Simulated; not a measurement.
# Sn2O3: the cost of one run

Program: an electronic-structure code. Level of theory: DFT PBE+D3(BJ), scalar-relativistic, plane waves, PAW. These are calculated values, not measurements.

2 further runs of the same task are left out: 2 set aside as unsound or not needed.

**1. Starting point**

It takes space group Pmm2 (No. 25, orthorhombic). Conventional cell: a = 3.820 Å, b = 3.820 Å, c = 19.363 Å, α = 90.00°, β = 90.00°, γ = 90.00°. Around Sn (site symmetry mm2) lie 4 O at 2.25 Å. O (site symmetry mm2) has 4 Sn at 2.25 Å as nearest neighbours. Around Sn (site symmetry mm2) lie 6 O at 2.25 to 2.91 Å. O (site symmetry mm2) is surrounded by 2 Sn at 2.91 Å.

Coordinates:

```xyz
5
Lattice="3.8202 0.0000 0.0000 0.0000 3.8202 0.0000 0.0000 0.0000 19.3630" Properties=species:S:1:pos:R:3 pbc="T T T"
Sn    2.8651    0.9550    4.0000
O     0.9550    0.9550    5.1815
O     2.8651    2.8651    5.1815
Sn    0.9550    2.8651    6.3630
O     0.9550    4.7752    8.5630
```

This is the geometry of the first run shown, built on a cell relaxed beforehand with the same method.

**2. Plan of the line**

Atoms count from 1 in the order of the input.

O is moved over the surface cell at a fixed height above a rigid substrate; the origin of the map has the adsorbate above Sn4; the height is held at 2.20 Å.

The axes are (1) position of O5 along the first surface vector, from above Sn4: 8 values from 0.000 to 0.875, periodic; (2) position of O5 along the second surface vector, from above Sn4: 8 values from 0.000 to 0.875, periodic.

Nothing else is relaxed. Points are written as (first, second).

The two vectors of the plane (Å): (3.820, 0.000, 0.000); (0.000, 3.820, 0.000).

**3. Grid point (0/8, 4/8) of the map's two axes**

A dipole layer in the vacuum cancels the field that periodic copies would set up if the slab's two faces differ.

input.yaml reads:

```yaml
crystal:
  lattice:
    - [3.8201631401, 0.0, 0.0]
    - [0.0, 3.8201631401, 0.0]
    - [0.0, 0.0, 19.3630412483]
  atoms:
    - { symbol: Sn, position: [0.75, 0.25, 0.2065791189] }
    - { symbol: O, position: [0.25, 0.25, 0.2675984913] }
    - { symbol: O, position: [0.75, 0.75, 0.2675984913] }
    - { symbol: Sn, position: [0.25, 0.75, 0.3286178636] }
    - { symbol: O, position: [0.25, 1.25, 0.442236379], spin: 2.0 }
basis:
  ecutwfc: 420
kpoints:
  mp_grid: { grid: [7, 7, 1] }
hamiltonian:
  xc: pbe
  pseudopotentials: { kind: paw, paw: { folder: soft_1 } }
  dispersion: d3bj
scf:
  occupations: { method: gaussian, width: 0.05 }
output:
  forces: true
  eigenvalues: true
  populations: true
magnetization:
  spin_polarized: true
efield:
  axis: 3
  dipole_correction: true
  ramp_width: 0.04
```

Run with:

```bash
> dft run input.yaml --threads 1 --pin off --max-ram 3072MiB --backend cpu --events-out ev --progress --plain --runs-dir out
```

What time and memory should one allow on 1 thread of Intel Xeon Platinum 8488C (Sapphire Rapids), shared host?

About 41 s, with a peak of 0.57 GiB.
